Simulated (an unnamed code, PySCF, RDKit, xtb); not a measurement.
# C2H11NO2Si2: ranking a sample of isomers, part 2 of 4

A sample of isomers of C2H11NO2Si2 is drawn. Aim: find which of them has the lowest free energy at 298.15 K, then its properties. The sample is small against all isomers, and the most stable one of this formula need not be in it.

xtb, the unnamed code and PySCF; isolated molecules. The steps go on from the part before.

### Step 5. Third filter: density-functional geometries

3 candidates are relaxed at PBE0-D3(BJ)/def2-SVP (chosen among the lowest in one piece, one conformer a pattern). The first, c608b:

input.yaml

```yaml
crystal:
  periodic: [false, false, false]
  atoms:
    - {symbol: C, position_ang: [1.546458, 0.946005, 1.098752]}
    - {symbol: C, position_ang: [0.054653, 0.823024, 1.374805]}
    - {symbol: "N", position_ang: [-1.732786, -2.179673, -0.500068]}
    - {symbol: O, position_ang: [-0.428951, -0.371635, 0.831219]}
    - {symbol: O, position_ang: [-2.442948, 0.538686, -0.686042]}
    - {symbol: Si, position_ang: [-1.919980, -0.668197, 0.277634]}
    - {symbol: Si, position_ang: [-2.287079, 1.926247, -1.493889]}
    - {symbol: H, position_ang: [1.932760, 1.860379, 1.540900]}
    - {symbol: H, position_ang: [2.072152, 0.093915, 1.521781]}
    - {symbol: H, position_ang: [1.724304, 0.965463, 0.026607]}
    - {symbol: H, position_ang: [-0.479444, 1.677212, 0.938723]}
    - {symbol: H, position_ang: [-0.132108, 0.819145, 2.456354]}
    - {symbol: H, position_ang: [-2.945708, -0.740719, 1.307542]}
    - {symbol: H, position_ang: [-0.818830, -2.479592, -0.793264]}
    - {symbol: H, position_ang: [-2.441282, -2.488461, -1.140468]}
    - {symbol: H, position_ang: [-0.934258, 2.038878, -2.046708]}
    - {symbol: H, position_ang: [-3.297148, 1.851076, -2.546366]}
    - {symbol: H, position_ang: [-2.535585, 3.016681, -0.546879]}
basis:
  gaussian:
    orbitals: def2-SVP
hamiltonian:
  xc: {name: PBE0}
  dispersion: d3bj
scf:
  lower_state_search: off
relax:
  f_tol: 0.006
```

On the command line:

```
$ dft run input.yaml --threads 4 --pin off --max-ram 7830MiB --events-out events.jsonl --progress --plain --runs-dir runs
```

What it wrote:

```text
Warning: RAYON_NUM_THREADS=4 ignored (pool sized by the plan → 4); use --threads N
The last accepted step is kept in runs//last_step.txt (removed where the run ends without a failure and the disk answers)
Functional definition: PBE0
  name "PBE0"
  parameter a = 0.25
  parameter kappa = 0.804
  parameter beta = 0.06672455060314922
  exchange = (1 - a)*pbe_x(kappa = kappa, mu = beta*pi^2/3) + a*exact_x
  correlation = pbe_c(beta = beta)
these checks for a lower state are left out or cut short: stability, starts, cluster_reference, orbital_swaps, neighbouring_geometries, increment
1709 factors; integrals over basis functions are off by at most 5.1e-4 eV
mean field evaluation 1: about -23557.9062 eV, gradient 7.9e1 eV
mean field evaluation 2: about -23548.3774 eV, gradient 1.0e2 eV
mean field evaluation 4: about -23570.0811 eV, gradient 4.5e0 eV
mean field evaluation 8: about -23570.1453 eV, gradient 6.6e-2 eV
mean field evaluation 16: about -23570.1453 eV, gradient 8.3e-6 eV
mean field -23570.14529619 eV, -866.1868632167 hartree, gradient 8.3e-6 eV, S^2 0.000000; 0 other end points of the search recorded, 0 dependent functions left out
the calculation of the forces begins
reference -23570.14533211 eV, -866.1868645368 hartree; 37, 37 occupied and 124, 124 virtual orbitals, 1709 factors
relax step   1: F+E_penalty+E_count = -23570.51856423 eV  Δ(F+E_penalty+E_count) = +0.000e0 eV  max|allowed force component| = 1.072e0 eV/Å  Δτ_max = 0.0000 Å  (14 SCF iters, accepted)
these checks for a lower state are left out or cut short: stability, starts, cluster_reference, orbital_swaps, neighbouring_geometries, increment
1709 factors; integrals over basis functions are off by at most 5.3e-4 eV
mean field -23570.29790438 eV, -866.1924714641 hartree, gradient 2.7e-6 eV, S^2 0.000000; 0 other end points of the search recorded, 0 dependent functions left out
the calculation of the forces begins
reference -23570.29794074 eV, -866.1924728005 hartree; 37, 37 occupied and 124, 124 virtual orbitals, 1709 factors
relax step   2: F+E_penalty+E_count = -23570.66619008 eV  Δ(F+E_penalty+E_count) = -1.476e-1 eV  max|allowed force component| = 6.845e-1 eV/Å  Δτ_max = 0.0977 Å  (19 SCF iters, accepted)
these checks for a lower state are left out or cut short: stability, starts, cluster_reference, orbital_swaps, neighbouring_geometries, increment
1709 factors; integrals over basis functions are off by at most 5.6e-4 eV
mean field -23570.32471470 eV, -866.1934567252 hartree, gradient 2.9e-6 eV, S^2 0.000000; 0 other end points of the search recorded, 0 dependent functions left out
the calculation of the forces begins
reference -23570.32475122 eV, -866.1934580673 hartree; 37, 37 occupied and 124, 124 virtual orbitals, 1709 factors
relax step   3: F+E_penalty+E_count = -23570.69053597 eV  Δ(F+E_penalty+E_count) = -2.435e-2 eV  max|allowed force component| = 1.582e-1 eV/Å  Δτ_max = 0.0567 Å  (20 SCF iters, accepted)
[... from here on, the SCF cycles and remarks between the steps are left out ...]
relax step   4: F+E_penalty+E_count = -23570.69671341 eV  Δ(F+E_penalty+E_count) = -6.177e-3 eV  max|allowed force component| = 1.895e-1 eV/Å  Δτ_max = 0.2000 Å  (18 SCF iters, accepted)
relax step   5: F+E_penalty+E_count = -23570.57319273 eV  Δ(F+E_penalty+E_count) = +1.235e-1 eV  max|allowed force component| = 1.234e0 eV/Å  Δτ_max = 0.1728 Å  (19 SCF iters, rejected (line search))
relax step   6: F+E_penalty+E_count = -23570.70772034 eV  Δ(F+E_penalty+E_count) = -1.101e-2 eV  max|allowed force component| = 6.501e-2 eV/Å  Δτ_max = 0.0864 Å  (19 SCF iters, accepted)
relax step   7: F+E_penalty+E_count = -23570.71307354 eV  Δ(F+E_penalty+E_count) = -5.353e-3 eV  max|allowed force component| = 4.323e-2 eV/Å  Δτ_max = 0.1000 Å  (19 SCF iters, accepted)
relax step   8: F+E_penalty+E_count = -23570.71557889 eV  Δ(F+E_penalty+E_count) = -2.505e-3 eV  max|allowed force component| = 2.371e-1 eV/Å  Δτ_max = 0.1464 Å  (19 SCF iters, accepted)
relax step   9: F+E_penalty+E_count = -23570.71795050 eV  Δ(F+E_penalty+E_count) = -2.372e-3 eV  max|allowed force component| = 1.140e-1 eV/Å  Δτ_max = 0.0193 Å  (19 SCF iters, accepted)
relax step  10: F+E_penalty+E_count = -23570.72231998 eV  Δ(F+E_penalty+E_count) = -4.369e-3 eV  max|allowed force component| = 1.060e-1 eV/Å  Δτ_max = 0.0907 Å  (19 SCF iters, accepted)
relax step  11: F+E_penalty+E_count = -23570.71243439 eV  Δ(F+E_penalty+E_count) = +9.886e-3 eV  max|allowed force component| = 2.812e-1 eV/Å  Δτ_max = 0.1088 Å  (19 SCF iters, rejected (line search))
relax step  12: F+E_penalty+E_count = -23570.72540515 eV  Δ(F+E_penalty+E_count) = -3.085e-3 eV  max|allowed force component| = 4.366e-2 eV/Å  Δτ_max = 0.0536 Å  (18 SCF iters, accepted)
relax step  13: F+E_penalty+E_count = -23570.72762677 eV  Δ(F+E_penalty+E_count) = -2.222e-3 eV  max|allowed force component| = 1.618e-1 eV/Å  Δτ_max = 0.0956 Å  (19 SCF iters, accepted)
relax step  14: F+E_penalty+E_count = -23570.72966769 eV  Δ(F+E_penalty+E_count) = -2.041e-3 eV  max|allowed force component| = 1.902e-1 eV/Å  Δτ_max = 0.0614 Å  (18 SCF iters, accepted)
relax step  15: F+E_penalty+E_count = -23570.73660548 eV  Δ(F+E_penalty+E_count) = -6.938e-3 eV  max|allowed force component| = 1.051e-1 eV/Å  Δτ_max = 0.1191 Å  (18 SCF iters, accepted)
relax step  16: F+E_penalty+E_count = -23570.73543804 eV  Δ(F+E_penalty+E_count) = +1.167e-3 eV  max|allowed force component| = 4.491e-1 eV/Å  Δτ_max = 0.1506 Å  (18 SCF iters, rejected (line search))
relax step  17: F+E_penalty+E_count = -23570.73403698 eV  Δ(F+E_penalty+E_count) = +2.569e-3 eV  max|allowed force component| = 2.083e-1 eV/Å  Δτ_max = 0.0753 Å  (19 SCF iters, rejected (line search))
relax step  18: F+E_penalty+E_count = -23570.73931613 eV  Δ(F+E_penalty+E_count) = -2.711e-3 eV  max|allowed force component| = 1.234e-2 eV/Å  Δτ_max = 0.0363 Å  (19 SCF iters, accepted)
relax step  19: F+E_penalty+E_count = -23570.74264526 eV  Δ(F+E_penalty+E_count) = -3.329e-3 eV  max|allowed force component| = 1.519e-1 eV/Å  Δτ_max = 0.0977 Å  (19 SCF iters, accepted)
relax step  20: F+E_penalty+E_count = -23570.74486060 eV  Δ(F+E_penalty+E_count) = -2.215e-3 eV  max|allowed force component| = 2.061e-1 eV/Å  Δτ_max = 0.0620 Å  (18 SCF iters, accepted)
relax step  21: F+E_penalty+E_count = -23570.74722566 eV  Δ(F+E_penalty+E_count) = -2.365e-3 eV  max|allowed force component| = 1.475e-1 eV/Å  Δτ_max = 0.1091 Å  (19 SCF iters, accepted)
relax step  22: F+E_penalty+E_count = -23570.74881075 eV  Δ(F+E_penalty+E_count) = -1.585e-3 eV  max|allowed force component| = 1.409e-1 eV/Å  Δτ_max = 0.0596 Å  (18 SCF iters, accepted)
relax step  23: F+E_penalty+E_count = -23570.75118634 eV  Δ(F+E_penalty+E_count) = -2.376e-3 eV  max|allowed force component| = 9.388e-2 eV/Å  Δτ_max = 0.0264 Å  (19 SCF iters, accepted)
relax step  24: F+E_penalty+E_count = -23570.75097712 eV  Δ(F+E_penalty+E_count) = +2.092e-4 eV  max|allowed force component| = 1.654e-1 eV/Å  Δτ_max = 0.0481 Å  (19 SCF iters, rejected (line search))
relax step  25: F+E_penalty+E_count = -23570.75248215 eV  Δ(F+E_penalty+E_count) = -1.296e-3 eV  max|allowed force component| = 3.683e-2 eV/Å  Δτ_max = 0.0235 Å  (19 SCF iters, accepted)
relax step  26: F+E_penalty+E_count = -23570.75318992 eV  Δ(F+E_penalty+E_count) = -7.078e-4 eV  max|allowed force component| = 4.250e-2 eV/Å  Δτ_max = 0.0417 Å  (19 SCF iters, accepted)
relax step  27: F+E_penalty+E_count = -23570.75367458 eV  Δ(F+E_penalty+E_count) = -4.847e-4 eV  max|allowed force component| = 5.623e-2 eV/Å  Δτ_max = 0.0688 Å  (18 SCF iters, accepted)
relax step  28: F+E_penalty+E_count = -23570.75382443 eV  Δ(F+E_penalty+E_count) = -1.498e-4 eV  max|allowed force component| = 3.021e-2 eV/Å  Δτ_max = 0.0201 Å  (20 SCF iters, accepted)
relax step  29: F+E_penalty+E_count = -23570.75402417 eV  Δ(F+E_penalty+E_count) = -1.997e-4 eV  max|allowed force component| = 1.900e-2 eV/Å  Δτ_max = 0.0197 Å  (20 SCF iters, accepted)
relax step  30: F+E_penalty+E_count = -23570.75422426 eV  Δ(F+E_penalty+E_count) = -2.001e-4 eV  max|allowed force component| = 3.917e-2 eV/Å  Δτ_max = 0.0265 Å  (20 SCF iters, accepted)
relax step  31: F+E_penalty+E_count = -23570.75442677 eV  Δ(F+E_penalty+E_count) = -2.025e-4 eV  max|allowed force component| = 9.305e-2 eV/Å  Δτ_max = 0.0921 Å  (18 SCF iters, accepted)
relax step  32: F+E_penalty+E_count = -23570.75472705 eV  Δ(F+E_penalty+E_count) = -3.003e-4 eV  max|allowed force component| = 6.243e-2 eV/Å  Δτ_max = 0.0127 Å  (13 SCF iters, accepted)
relax step  33: F+E_penalty+E_count = -23570.75511934 eV  Δ(F+E_penalty+E_count) = -3.923e-4 eV  max|allowed force component| = 2.904e-2 eV/Å  Δτ_max = 0.0310 Å  (19 SCF iters, accepted)
relax step  34: F+E_penalty+E_count = -23570.75549841 eV  Δ(F+E_penalty+E_count) = -3.791e-4 eV  max|allowed force component| = 5.335e-2 eV/Å  Δτ_max = 0.1006 Å  (18 SCF iters, accepted)
relax step  35: F+E_penalty+E_count = -23570.75564482 eV  Δ(F+E_penalty+E_count) = -1.464e-4 eV  max|allowed force component| = 3.667e-2 eV/Å  Δτ_max = 0.0073 Å  (14 SCF iters, accepted)
relax step  36: F+E_penalty+E_count = -23570.75584888 eV  Δ(F+E_penalty+E_count) = -2.041e-4 eV  max|allowed force component| = 2.115e-2 eV/Å  Δτ_max = 0.0056 Å  (13 SCF iters, accepted)
relax step  37: F+E_penalty+E_count = -23570.75579741 eV  Δ(F+E_penalty+E_count) = +5.147e-5 eV  max|allowed force component| = 5.761e-2 eV/Å  Δτ_max = 0.0118 Å  (19 SCF iters, rejected (line search))
relax step  38: F+E_penalty+E_count = -23570.75595968 eV  Δ(F+E_penalty+E_count) = -1.108e-4 eV  max|allowed force component| = 8.862e-3 eV/Å  Δτ_max = 0.0056 Å  (14 SCF iters, accepted)
relax step  39: F+E_penalty+E_count = -23570.75612068 eV  Δ(F+E_penalty+E_count) = -1.610e-4 eV  max|allowed force component| = 1.108e-2 eV/Å  Δτ_max = 0.0420 Å  (18 SCF iters, accepted)
relax step  40: F+E_penalty+E_count = -23570.75617972 eV  Δ(F+E_penalty+E_count) = -5.905e-5 eV  max|allowed force component| = 1.046e-2 eV/Å  Δτ_max = 0.0181 Å  (14 SCF iters, accepted)
relax step  41: F+E_penalty+E_count = -23570.75623426 eV  Δ(F+E_penalty+E_count) = -5.454e-5 eV  max|allowed force component| = 6.756e-3 eV/Å  Δτ_max = 0.0188 Å  (20 SCF iters, accepted)
relax step  42: F+E_penalty+E_count = -23570.75625954 eV  Δ(F+E_penalty+E_count) = -2.528e-5 eV  max|allowed force component| = 1.229e-2 eV/Å  Δτ_max = 0.0212 Å  (20 SCF iters, accepted)
relax step  43: F+E_penalty+E_count = -23570.75631350 eV  Δ(F+E_penalty+E_count) = -5.396e-5 eV  max|allowed force component| = 9.595e-3 eV/Å  Δτ_max = 0.0094 Å  (13 SCF iters, accepted)
relax step  44: F+E_penalty+E_count = -23570.75634565 eV  Δ(F+E_penalty+E_count) = -3.215e-5 eV  max|allowed force component| = 5.911e-3 eV/Å  Δτ_max = 0.0084 Å  (14 SCF iters, accepted)
relax step  45: F+E_penalty+E_count = -23570.75636613 eV  Δ(F+E_penalty+E_count) = -2.048e-5 eV  max|allowed force component| = 4.061e-3 eV/Å  Δτ_max = 0.0123 Å  (13 SCF iters, accepted)
relax step  46: F+E_penalty+E_count = -23570.75637524 eV  Δ(F+E_penalty+E_count) = -9.113e-6 eV  max|allowed force component| = 3.336e-3 eV/Å  Δτ_max = 0.0079 Å  (14 SCF iters, accepted)
these checks for a lower state are left out or cut short: stability, starts, cluster_reference, orbital_swaps, neighbouring_geometries, increment
1709 factors; integrals over basis functions are off by at most 6.8e-4 eV
mean field -23570.37229908 eV, -866.1952054189 hartree, gradient 2.3e-6 eV, S^2 0.000000; 0 other end points of the search recorded, 0 dependent functions left out
the calculation of the forces begins
reference -23570.37233473 eV, -866.1952067293 hartree; 37, 37 occupied and 124, 124 virtual orbitals, 1709 factors
relax step  47: F+E_penalty+E_count = -23570.75638251 eV  Δ(F+E_penalty+E_count) = -7.275e-6 eV  max|allowed force component| = 3.725e-3 eV/Å  Δτ_max = 0.0074 Å  (13 SCF iters, accepted)
Total energy: -23570.75641817 eV, -866.2093215352 hartree
Atom 0 at     1.311005     1.089234     1.005753 Å, force     0.002939     0.000771    -0.001728 eV/Å
Atom 1 at     0.138691     0.583755     1.817343 Å, force    -0.002226    -0.001002     0.001407 eV/Å
Atom 2 at    -1.799372    -1.681079    -0.845409 Å, force     0.000926     0.001248     0.001066 eV/Å
Atom 3 at    -0.461349    -0.528270     1.190662 Å, force    -0.003725     0.001649     0.000360 eV/Å
Atom 4 at    -2.181706     1.011986    -0.157906 Å, force    -0.001052     0.002062     0.000141 eV/Å
Atom 5 at    -1.919814    -0.530438     0.411841 Å, force     0.003191    -0.003134     0.000678 eV/Å
Atom 6 at    -2.105785     1.709088    -1.663908 Å, force     0.003078    -0.001709    -0.001497 eV/Å
Atom 7 at     1.819937     1.916067     1.524764 Å, force     0.000064     0.000152     0.000127 eV/Å
Atom 8 at     2.040033     0.282016     0.838974 Å, force    -0.000091     0.000078     0.000189 eV/Å
Atom 9 at     0.974212     1.454629     0.023381 Å, force    -0.000271     0.000178    -0.000381 eV/Å
Atom 10 at    -0.592845     1.398675     1.964679 Å, force     0.000097    -0.000196    -0.000269 eV/Å
Atom 11 at     0.477038     0.265007     2.818242 Å, force     0.000112    -0.000226     0.000267 eV/Å
Atom 12 at    -3.068954    -0.839398     1.299077 Å, force     0.000469    -0.000566    -0.000001 eV/Å
Atom 13 at    -0.895713    -2.010142    -1.162245 Å, force    -0.001341    -0.000304    -0.001489 eV/Å
Atom 14 at    -2.552575    -2.312199    -1.084532 Å, force    -0.000020     0.000235     0.000148 eV/Å
Atom 15 at    -0.776047     1.466739    -2.304056 Å, force     0.000935    -0.000489     0.000382 eV/Å
Atom 16 at    -3.174891     1.175031    -2.559869 Å, force    -0.001519     0.000994     0.000407 eV/Å
Atom 17 at    -2.297645     3.177733    -1.496159 Å, force    -0.001566     0.000259     0.000196 eV/Å
Dipole moment:     0.081194    -0.174511    -0.118837 e Å
Checks for a lower state left out: stability, starts, cluster_reference, orbital_swaps, neighbouring_geometries, increment
```

Wall time 2.3 min (4 threads of Arm Neoverse V1, shared host); peak memory 0.45 GiB.

Energy change by step (eV): 0.0000, -0.1476, -0.1720, -0.1781, -0.0546, -0.1892, -0.1945, -0.1970, -0.1994, -0.2038, -0.1939, -0.2068, -0.2091, -0.2111, -0.2180, -0.2169, -0.2155, -0.2208, -0.2241, -0.2263, -0.2287, -0.2302, -0.2326, -0.2324, -0.2339, -0.2346, -0.2351, -0.2353, -0.2355, -0.2357.

After the run. Some bond lengths: C1–C2 1.513 Å, C2–O4 1.410 Å, N3–Si6 1.709 Å, O4–Si6 1.653 Å, O5–Si6 1.665 Å, O5–Si7 1.661 Å, C1–H8 1.101 Å, C1–H9 1.100 Å, C1–H10 1.101 Å, C2–H11 1.105 Å, C2–H12 1.104 Å, Si6–H13 1.484 Å, N3–H14 1.013 Å, N3–H15 1.011 Å, Si7–H16 1.496 Å, Si7–H17 1.494 Å. Some angles: C1–C2–O4 110.8°, C2–O4–Si6 125.8°, N3–Si6–O4 106.6°, N3–Si6–O5 112.5°, O4–Si6–O5 107.4°, Si6–O5–Si7 133.8°, C1–C2–H11 109.8°, C1–C2–H12 110.2°, O4–C2–H11 111.0°, O4–C2–H12 107.8°.

[end of part 2 of 4]
